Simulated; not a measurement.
# HF/STO-3G run of N2O (nitrous oxide)

Aim: the electronic atomisation energy of N2O (nitrous oxide) at HF/STO-3G, from 3 runs. 

Program for the calculation: unnamed code.

30 further runs of the same task are left out: 6 that didn't finish, 24 set aside as unsound or not needed.

### 1 The system as given

N2O has 3 atoms, charge 0, and is taken as a singlet. As SMILES, `N#[N+][O-]`. Geometry: relaxed at PBE0-D4/def2-TZVP.

Bond lengths: N1–N2 1.118 Å, N2–O3 1.174 Å. Angles: N1–N2–O3 180.0°.

### 2 The energy at HF/STO-3G

File run.yaml:

```yaml
crystal:
  periodic: [false, false, false]
  atoms:
    - symbol: "N"
      position_ang: [-0.511700, 1.001300, -0.167900]
    - symbol: N
      position_ang: [-0.008400, 0.016500, -0.002800]
    - symbol: O
      position_ang: [0.520100, -1.017800, 0.170700]
basis:
  gaussian: {orbitals: STO-3G}
magnetization: {spin_polarized: false, initial_magnetization: 0}
accuracy: high
hamiltonian: {xc: hf}
```

Command:

```
$ dft run run.yaml --threads 1 --pin off --max-ram 2610MiB --events-out events.jsonl --progress --plain --runs-dir runs
```

The log of the run:

```text
Warning: RAYON_NUM_THREADS=1 ignored (pool sized by the plan → 1); use --threads N
Functional definition: HF
  name "HF"
  exchange = exact_x
  correlation = 0
252 factors; integrals over basis functions are off by at most 2.3e-8 eV
mean field evaluation 1: about -4927.0866 eV, gradient 3.7e1 eV
mean field evaluation 2: about -4927.1515 eV, gradient 3.8e1 eV
mean field evaluation 4: about -4930.2822 eV, gradient 4.1e0 eV
mean field evaluation 8: about -4930.3439 eV, gradient 6.9e-2 eV
mean field -4930.34395590 eV, -181.1867984723 hartree, gradient 8.9e-8 eV, S^2 0.000000; 0 other end points of the search recorded, 0 dependent functions left out
reference -4930.34395590 eV, -181.1867984723 hartree; 11, 11 occupied and 4, 4 virtual orbitals, 252 factors
Total energy: -4930.34395590 eV, -181.1867984723 hartree
```

It took 0.08 s on 1 thread of Intel Xeon Platinum 8375C at 2.90GHz (Ice Lake), shared host.

### 3 The N atom at the same level

File run.yaml:

```yaml
crystal:
  periodic: [false, false, false]
  atoms:
    - {symbol: "N", position_ang: [0.000000, 0.000000, 0.000000]}
basis:
  gaussian: {orbitals: STO-3G}
magnetization: {spin_polarized: true, initial_magnetization: 3}
hamiltonian: {xc: hf}
accuracy: high
```

Run the same way, it converges to -53.71901 Eh (log not shown).

### 4 The O atom

File run.yaml:

```yaml
crystal:
  periodic: [false, false, false]
  atoms:
    - {symbol: O, position_ang: [0.000000, 0.000000, 0.000000]}
basis:
  gaussian: {orbitals: STO-3G}
magnetization: {spin_polarized: true, initial_magnetization: 2}
hamiltonian: {xc: hf}
accuracy: high
```

Run the same way, it converges to -73.80415 Eh (log not shown).

### 5 Results

Level: HF/STO-3G.

```
                     quantity          value
       molecule: total energy  -181.18680 Eh
         N atom: total energy   -53.71901 Eh
                 N atom: ⟨S²⟩          3.750
         O atom: total energy   -73.80415 Eh
                 O atom: ⟨S²⟩          2.000
electronic atomisation energy      -1.507 eV
```

What this shows: At this level the free atoms lie 1.51 eV (35 kcal/mol) below the molecule. In a minimal basis such a difference can be off by several eV, whatever the method.
